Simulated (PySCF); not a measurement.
**Solver options tried on CaB**

Do solver options change the result for CaB, or only the number of cycles?

Computed with PySCF 2.14.0. Level: method and basis as typed in the scripts.

1 further run of the same task is left out (it didn't finish).

## 1. Where the work starts

CaB: 2 atoms, charge 0, spin multiplicity 2.

Bond lengths: Ca1–B2 2.285 Å.

## 2. The base run

input.py reads:

```python
from pyscf import gto, scf

mol = gto.M(
    atom='Ca 0 0 0; B 0 0 2.285',
    basis='cc-pvdz-dk',
    charge=0,
    spin=1,
    verbose=4,
)
mf = scf.UHF(mol)
mf = mf.sfx2c1e()
mf.kernel()
mf.dip_moment()
print('orbital energies (hartree):', [e[max(0, n-3):n+3].round(4) for e, n in zip(mf.mo_energy, mol.nelec)])
```

Run with:

```
> python input.py
```

Its log is not repeated here.

In short: E(SCF) = -704.117509 Eh, ⟨S²⟩ = 0.765, μ = 1.30 D.

The bond length is a typed value, not an optimised one.

## 3. Damping 0.8

Run 1 changes damping: none → 0.8.

input.py: that of step 2 with these lines changed.

```diff
@@ -11,2 +11,4 @@
 mf = mf.sfx2c1e()
+mf.damp = 0.8
+mf.diis_start_cycle = 8
 mf.kernel()
```

Run with:

```
> python input.py
```

Output:

```text
PySCF version 2.14.0

[INPUT] verbose = 4
[INPUT] num. atoms = 2
[INPUT] num. electrons = 25
[INPUT] charge = 0
[INPUT] spin (= nelec alpha-beta = 2S) = 1
[INPUT] symmetry False subgroup None
[INPUT] Mole.unit = angstrom
[INPUT] Symbol           X                Y                Z      unit          X                Y                Z       unit  Magmom
[INPUT]  1 Ca     0.000000000000   0.000000000000   0.000000000000 AA    0.000000000000   0.000000000000   0.000000000000 Bohr   0.0
[INPUT]  2 B      0.000000000000   0.000000000000   2.285000000000 AA    0.000000000000   0.000000000000   4.318024194631 Bohr   0.0

nuclear repulsion = 23.1587400840263
number of shells = 11
number of NR pGTOs = 108
number of NR cGTOs = 41
basis = cc-pvdz-dk
ecp = {}

******** <class 'pyscf.x2c.sfx2c1e.sfX2C1eUHF'> ********
method = sfX2C1eUHF
initial guess = minao
damping factor = 0.8
level_shift factor = 0
DIIS = <class 'pyscf.scf.diis.CDIIS'>
diis_start_cycle = 8
diis_space = 8
diis_damp = 0
SCF conv_tol = 1e-09
SCF conv_tol_grad = None
SCF max_cycles = 50
direct_scf = True
direct_scf_tol = 1e-13
number electrons alpha = 13  beta = 12

******** <class 'pyscf.x2c.sfx2c1e.SpinFreeX2CHelper'> ********
approx = 1e
xuncontract = 1
Set gradient conv threshold to 3.16228e-05
init E= -704.214034976033

[... the frontier-level lines of each cycle are left out ...]

cycle= 1 E= -704.059772211199  delta_E= 0.154  |g|= 0.149  |ddm|= 0.98
cycle= 2 E= -704.086520324482  delta_E= -0.0267  |g|= 0.106  |ddm|= 0.17
cycle= 3 E= -704.098520101353  delta_E= -0.012  |g|= 0.0807  |ddm|= 0.105
cycle= 4 E= -704.104830096999  delta_E= -0.00631  |g|= 0.0651  |ddm|= 0.0736
cycle= 5 E= -704.10854828836  delta_E= -0.00372  |g|= 0.055  |ddm|= 0.0557
cycle= 6 E= -704.110975365556  delta_E= -0.00243  |g|= 0.048  |ddm|= 0.0452
cycle= 7 E= -704.112705985572  delta_E= -0.00173  |g|= 0.0426  |ddm|= 0.0388
cycle= 8 E= -704.117692505533  delta_E= -0.00499  |g|= 0.0263  |ddm|= 0.165
cycle= 9 E= -704.120718977651  delta_E= -0.00303  |g|= 0.0223  |ddm|= 0.129
cycle= 10 E= -704.124343292652  delta_E= -0.00362  |g|= 0.0278  |ddm|= 0.12
cycle= 11 E= -704.119649197678  delta_E= 0.00469  |g|= 0.02  |ddm|= 0.164
cycle= 12 E= -704.117404704624  delta_E= 0.00224  |g|= 0.00722  |ddm|= 0.279
cycle= 13 E= -704.117465285772  delta_E= -6.06e-05  |g|= 0.0029  |ddm|= 0.0308
cycle= 14 E= -704.117496088441  delta_E= -3.08e-05  |g|= 0.00109  |ddm|= 0.0302
cycle= 15 E= -704.117502881315  delta_E= -6.79e-06  |g|= 0.000837  |ddm|= 0.0113
cycle= 16 E= -704.117507814917  delta_E= -4.93e-06  |g|= 0.000454  |ddm|= 0.0129
cycle= 17 E= -704.117508580998  delta_E= -7.66e-07  |g|= 0.000135  |ddm|= 0.00585
cycle= 18 E= -704.117508752348  delta_E= -1.71e-07  |g|= 8.4e-05  |ddm|= 0.00218
cycle= 19 E= -704.117508861743  delta_E= -1.09e-07  |g|= 5.65e-05  |ddm|= 0.00211
cycle= 20 E= -704.117508894418  delta_E= -3.27e-08  |g|= 1.99e-05  |ddm|= 0.00124
cycle= 21 E= -704.117508897851  delta_E= -3.43e-09  |g|= 1.07e-05  |ddm|= 0.000439
cycle= 22 E= -704.117508898418  delta_E= -5.67e-10  |g|= 5.16e-06  |ddm|= 0.000129
Extra cycle  E= -704.117508898515  delta_E= -9.72e-11  |g|= 4.05e-06  |ddm|= 2.05e-05
converged SCF energy = -704.117508898515  <S^2> = 0.76520247  2S+1 = 2.0151451
Dipole moment(X, Y, Z, Debye): -0.00000, -0.00000, -1.30084
orbital energies (hartree): [array([-0.5604, -0.3089, -0.1885,  0.0028,  0.0095,  0.0362]), array([-1.3289, -0.479 , -0.1835,  0.0089,  0.0103,  0.0264])]
```

Run time: 0.81 s. Hardware: 1 thread, shared host.

Result: E(SCF) = -704.117509 Eh (no change), 22 cycles, ⟨S²⟩ = 0.765, μ = 1.30 D.

The script also starts DIIS later, which adds to the count of cycles.

## 4. Level shift 0.1 hartree

Run 2 changes level shift: none → 0.1 hartree.

input.py: that of step 2 with these lines changed.

```diff
@@ -11,2 +11,3 @@
 mf = mf.sfx2c1e()
+mf.level_shift = 0.1
 mf.kernel()
```

Run with:

```
> python input.py
```

Output:

```text
PySCF version 2.14.0

[INPUT] verbose = 4
[INPUT] num. atoms = 2
[INPUT] num. electrons = 25
[INPUT] charge = 0
[INPUT] spin (= nelec alpha-beta = 2S) = 1
[INPUT] symmetry False subgroup None
[INPUT] Mole.unit = angstrom
[INPUT] Symbol           X                Y                Z      unit          X                Y                Z       unit  Magmom
[INPUT]  1 Ca     0.000000000000   0.000000000000   0.000000000000 AA    0.000000000000   0.000000000000   0.000000000000 Bohr   0.0
[INPUT]  2 B      0.000000000000   0.000000000000   2.285000000000 AA    0.000000000000   0.000000000000   4.318024194631 Bohr   0.0

nuclear repulsion = 23.1587400840263
number of shells = 11
number of NR pGTOs = 108
number of NR cGTOs = 41
basis = cc-pvdz-dk
ecp = {}

******** <class 'pyscf.x2c.sfx2c1e.sfX2C1eUHF'> ********
method = sfX2C1eUHF
initial guess = minao
damping factor = 0
level_shift factor = 0.1
DIIS = <class 'pyscf.scf.diis.CDIIS'>
diis_start_cycle = 1
diis_space = 8
diis_damp = 0
SCF conv_tol = 1e-09
SCF conv_tol_grad = None
SCF max_cycles = 50
direct_scf = True
direct_scf_tol = 1e-13
number electrons alpha = 13  beta = 12

******** <class 'pyscf.x2c.sfx2c1e.SpinFreeX2CHelper'> ********
approx = 1e
xuncontract = 1
Set gradient conv threshold to 3.16228e-05
init E= -704.214034976033

[... the frontier-level lines of each cycle are left out ...]

cycle= 1 E= -704.060184380404  delta_E= 0.154  |g|= 0.147  |ddm|= 0.927
cycle= 2 E= -704.105552300569  delta_E= -0.0454  |g|= 0.0725  |ddm|= 0.458
cycle= 3 E= -704.112940388109  delta_E= -0.00739  |g|= 0.0382  |ddm|= 0.178
cycle= 4 E= -704.117387390996  delta_E= -0.00445  |g|= 0.0188  |ddm|= 0.186
cycle= 5 E= -704.119691411902  delta_E= -0.0023  |g|= 0.0184  |ddm|= 0.126
cycle= 6 E= -704.119666301294  delta_E= 2.51e-05  |g|= 0.0182  |ddm|= 0.0233
cycle= 7 E= -704.119089474942  delta_E= 0.000577  |g|= 0.0166  |ddm|= 0.0563
cycle= 8 E= -704.117782797764  delta_E= 0.00131  |g|= 0.00946  |ddm|= 0.165
cycle= 9 E= -704.117450205133  delta_E= 0.000333  |g|= 0.00506  |ddm|= 0.0657
cycle= 10 E= -704.117450482166  delta_E= -2.77e-07  |g|= 0.00301  |ddm|= 0.041
cycle= 11 E= -704.117487886082  delta_E= -3.74e-05  |g|= 0.00151  |ddm|= 0.0286
cycle= 12 E= -704.11750415493  delta_E= -1.63e-05  |g|= 0.000657  |ddm|= 0.0136
cycle= 13 E= -704.11750713111  delta_E= -2.98e-06  |g|= 0.000335  |ddm|= 0.00558
cycle= 14 E= -704.117508026511  delta_E= -8.95e-07  |g|= 0.000206  |ddm|= 0.00322
cycle= 15 E= -704.11750839917  delta_E= -3.73e-07  |g|= 0.000145  |ddm|= 0.00192
cycle= 16 E= -704.117508689289  delta_E= -2.9e-07  |g|= 9.42e-05  |ddm|= 0.00238
cycle= 17 E= -704.117508845403  delta_E= -1.56e-07  |g|= 5.48e-05  |ddm|= 0.00239
cycle= 18 E= -704.117508882109  delta_E= -3.67e-08  |g|= 3.33e-05  |ddm|= 0.000922
cycle= 19 E= -704.117508895487  delta_E= -1.34e-08  |g|= 1.8e-05  |ddm|= 0.00054
cycle= 20 E= -704.117508898534  delta_E= -3.05e-09  |g|= 1.13e-05  |ddm|= 0.0002
cycle= 21 E= -704.11750889933  delta_E= -7.96e-10  |g|= 1.18e-05  |ddm|= 7.37e-05
Extra cycle  E= -704.117508900754  delta_E= -1.42e-09  |g|= 1.66e-05  |ddm|= 9.09e-05
converged SCF energy = -704.117508900754  <S^2> = 0.76521679  2S+1 = 2.0151593
Dipole moment(X, Y, Z, Debye):  0.00000,  0.00000, -1.30132
orbital energies (hartree): [array([-0.5604, -0.3089, -0.1885,  0.0028,  0.0095,  0.0362]), array([-1.3289, -0.479 , -0.1835,  0.0089,  0.0103,  0.0264])]
```

Wall time 0.8 s (1 thread, shared host).

Outcome: E(SCF) = -704.117509 Eh (no change), 21 cycles, ⟨S²⟩ = 0.765, μ = 1.30 D.

## 5. Convergence threshold 0.001 hartree

Run 3 changes convergence threshold: default → 0.001 hartree.

input.py: that of step 2 with these lines changed.

```diff
@@ -11,2 +11,3 @@
 mf = mf.sfx2c1e()
+mf.conv_tol = 0.001
 mf.kernel()
```

Run with:

```
> python input.py
```

Output:

```text
PySCF version 2.14.0

[INPUT] verbose = 4
[INPUT] num. atoms = 2
[INPUT] num. electrons = 25
[INPUT] charge = 0
[INPUT] spin (= nelec alpha-beta = 2S) = 1
[INPUT] symmetry False subgroup None
[INPUT] Mole.unit = angstrom
[INPUT] Symbol           X                Y                Z      unit          X                Y                Z       unit  Magmom
[INPUT]  1 Ca     0.000000000000   0.000000000000   0.000000000000 AA    0.000000000000   0.000000000000   0.000000000000 Bohr   0.0
[INPUT]  2 B      0.000000000000   0.000000000000   2.285000000000 AA    0.000000000000   0.000000000000   4.318024194631 Bohr   0.0

nuclear repulsion = 23.1587400840263
number of shells = 11
number of NR pGTOs = 108
number of NR cGTOs = 41
basis = cc-pvdz-dk
ecp = {}

******** <class 'pyscf.x2c.sfx2c1e.sfX2C1eUHF'> ********
method = sfX2C1eUHF
initial guess = minao
damping factor = 0
level_shift factor = 0
DIIS = <class 'pyscf.scf.diis.CDIIS'>
diis_start_cycle = 1
diis_space = 8
diis_damp = 0
SCF conv_tol = 0.001
SCF conv_tol_grad = None
SCF max_cycles = 50
direct_scf = True
direct_scf_tol = 1e-13
number electrons alpha = 13  beta = 12

******** <class 'pyscf.x2c.sfx2c1e.SpinFreeX2CHelper'> ********
approx = 1e
xuncontract = 1
Set gradient conv threshold to 0.0316228
init E= -704.214034976033

[... the frontier-level lines of each cycle are left out ...]

cycle= 1 E= -704.059772211199  delta_E= 0.154  |g|= 0.149  |ddm|= 0.98
cycle= 2 E= -704.101525925091  delta_E= -0.0418  |g|= 0.123  |ddm|= 0.642
cycle= 3 E= -704.114518381789  delta_E= -0.013  |g|= 0.0355  |ddm|= 0.258
cycle= 4 E= -704.119167529558  delta_E= -0.00465  |g|= 0.0187  |ddm|= 0.217
cycle= 5 E= -704.122472495634  delta_E= -0.0033  |g|= 0.024  |ddm|= 0.131
cycle= 6 E= -704.117886759302  delta_E= 0.00459  |g|= 0.0105  |ddm|= 0.22
cycle= 7 E= -704.117490182509  delta_E= 0.000397  |g|= 0.00231  |ddm|= 0.121
Extra cycle  E= -704.117510137931  delta_E= -2e-05  |g|= 0.00172  |ddm|= 0.0094
converged SCF energy = -704.117510137931  <S^2> = 0.76289853  2S+1 = 2.0128572
Dipole moment(X, Y, Z, Debye): -0.00000, -0.00000, -1.31369
orbital energies (hartree): [array([-0.5599, -0.308 , -0.1889,  0.0032,  0.0092,  0.0363]), array([-1.3285, -0.4789, -0.1831,  0.0096,  0.0104,  0.0265])]
```

Run time: 0.73 s. Hardware: 1 thread, shared host.

Outcome: E(SCF) = -704.117510 Eh (no change), 7 cycles, ⟨S²⟩ = 0.763, μ = 1.31 D.

## 6. Point-group symmetry on

Run 4 changes point-group symmetry: off → on.

input.py: that of step 2 with these lines changed.

```diff
@@ -7,2 +7,3 @@
     spin=1,
+    symmetry=True,
     verbose=4,
```

Run with:

```
> python input.py
```

Output:

```text
[lines on the frontier levels of each cycle are left out]
PySCF version 2.14.0

[INPUT] verbose = 4
[INPUT] num. atoms = 2
[INPUT] num. electrons = 25
[INPUT] charge = 0
[INPUT] spin (= nelec alpha-beta = 2S) = 1
[INPUT] symmetry True subgroup None
[INPUT] Mole.unit = angstrom
[INPUT] Symbol           X                Y                Z      unit          X                Y                Z       unit  Magmom
[INPUT]  1 Ca     0.000000000000   0.000000000000   0.000000000000 AA    0.000000000000   0.000000000000   0.000000000000 Bohr   0.0
[INPUT]  2 B      0.000000000000   0.000000000000   2.285000000000 AA    0.000000000000   0.000000000000   4.318024194631 Bohr   0.0

nuclear repulsion = 23.1587400840263
point group symmetry = Coov
symmetry origin: [0.         0.         0.86360484]
symmetry axis x: [1. 0. 0.]
symmetry axis y: [0. 1. 0.]
symmetry axis z: [0. 0. 1.]
num. orbitals of irrep A1 = 17
num. orbitals of irrep E1x = 9
num. orbitals of irrep E1y = 9
num. orbitals of irrep E2x = 3
num. orbitals of irrep E2y = 3
number of shells = 11
number of NR pGTOs = 108
number of NR cGTOs = 41
basis = cc-pvdz-dk
ecp = {}

******** <class 'pyscf.x2c.sfx2c1e.sfX2C1eSymAdaptedUHF'> ********
method = sfX2C1eSymAdaptedUHF
initial guess = minao
damping factor = 0
level_shift factor = 0
DIIS = <class 'pyscf.scf.diis.CDIIS'>
diis_start_cycle = 1
diis_space = 8
diis_damp = 0
SCF conv_tol = 1e-09
SCF conv_tol_grad = None
SCF max_cycles = 50
direct_scf = True
direct_scf_tol = 1e-13
number electrons alpha = 13  beta = 12

******** <class 'pyscf.x2c.sfx2c1e.SpinFreeX2CHelper'> ********
approx = 1e
xuncontract = 1
Freeze 0 electrons in irreps []
    25 free electrons in irreps A1 E1x E1y E2x E2y
Set gradient conv threshold to 3.16228e-05
init E= -704.214034976033

cycle= 1 E= -704.059772211202  delta_E= 0.154  |g|= 0.145  |ddm|= 0.98

cycle= 2 E= -704.080960445314  delta_E= -0.0212  |g|= 0.234  |ddm|=  1.3
cycle= 3 E= -704.129762801784  delta_E= -0.0488  |g|= 0.118  |ddm|= 0.328
cycle= 4 E= -704.154547552864  delta_E= -0.0248  |g|= 0.0404  |ddm|= 0.424
cycle= 5 E= -704.162154529781  delta_E= -0.00761  |g|= 0.0112  |ddm|= 0.403
cycle= 6 E= -704.162814225185  delta_E= -0.00066  |g|= 0.00338  |ddm|= 0.153
cycle= 7 E= -704.162863900751  delta_E= -4.97e-05  |g|= 0.00171  |ddm|= 0.0319
cycle= 8 E= -704.162881943931  delta_E= -1.8e-05  |g|= 0.00129  |ddm|= 0.014
cycle= 9 E= -704.162896588187  delta_E= -1.46e-05  |g|= 0.00101  |ddm|= 0.0102
cycle= 10 E= -704.162908914161  delta_E= -1.23e-05  |g|= 0.000831  |ddm|= 0.00977
cycle= 11 E= -704.162923621795  delta_E= -1.47e-05  |g|= 0.000568  |ddm|= 0.0136
cycle= 12 E= -704.162932945121  delta_E= -9.32e-06  |g|= 0.000249  |ddm|= 0.0166
cycle= 13 E= -704.162934364769  delta_E= -1.42e-06  |g|= 7.93e-05  |ddm|= 0.00795
cycle= 14 E= -704.162934421667  delta_E= -5.69e-08  |g|= 1.57e-05  |ddm|= 0.00161
cycle= 15 E= -704.162934423233  delta_E= -1.57e-09  |g|= 3.47e-06  |ddm|= 0.000176
cycle= 16 E= -704.162934423288  delta_E= -5.48e-11  |g|= 1.08e-06  |ddm|= 6.03e-05
Extra cycle  E= -704.162934423291  delta_E= -3.41e-12  |g|= 5.69e-07  |ddm|= 1.13e-05
converged SCF energy = -704.162934423291  <S^2> = 1.7597459  2S+1 = 2.8353102
Dipole moment(X, Y, Z, Debye):  0.00000, -0.00000, -1.80025
orbital energies (hartree): [array([-5.615e-01, -2.790e-01, -2.790e-01, -2.000e-04,  5.110e-02,
        5.110e-02]), array([-1.3464, -0.408 , -0.2125,  0.0149,  0.0149,  0.0523])]
```

It took 0.79 s on 1 thread, shared host.

Outcome: E(SCF) = -704.162934 Eh (-1.2361 eV from the base), ⟨S²⟩ = 1.760, μ = 1.80 D.

⟨S²⟩ = 1.76 against 0.75 for a pure state: the determinant is spin-contaminated.

## 7. Comparison

```
                                run  E(SCF) (hartree)  from base (eV)  cycles  gap, α spin (eV)  SCF dipole (D)
                               base       -704.117509               0      16              5.21            1.30
                        damping 0.8       -704.117509          0.0000      22              5.21            1.30
            level shift 0.1 hartree       -704.117509          0.0000      21              5.21            1.30
convergence threshold 0.001 hartree       -704.117510          0.0000       7              5.23            1.31
            point-group symmetry on       -704.162934         -1.2361      16              7.59            1.80
```

Wall time on 1 thread, shared host, start-up included: base 0.84 s; damping 0.8 0.81 s; level shift 0.1 hartree 0.8 s; convergence threshold 0.001 hartree 0.73 s; point-group symmetry on 0.79 s.

Distance from each run's final energy (log10 hartree) by cycle:

```
                                run  cycle 1  cycle 2  cycle 3  cycle 5  cycle 8  cycle 12
                               base     -1.2     -1.8     -2.5     -2.3     -5.5      -7.7
                        damping 0.8     -1.2     -1.5     -1.7     -2.0     -3.7      -4.0
            level shift 0.1 hartree     -1.2     -1.9     -2.3     -2.7     -3.6      -5.3
convergence threshold 0.001 hartree     -1.2     -1.8     -2.5     -2.3     done      done
            point-group symmetry on     -1.0     -1.1     -1.5     -3.1     -4.3      -5.8
```

The SCF energy stays the same, to the digits that matter, with damping 0.8 or level shift 0.1 hartree or convergence threshold 0.001 hartree. With point-group symmetry on the SCF ends in another solution, 1.24 eV lower: the path to self-consistency decides the state here. The base needs 16 cycles and the run with damping 0.8 needs 22.
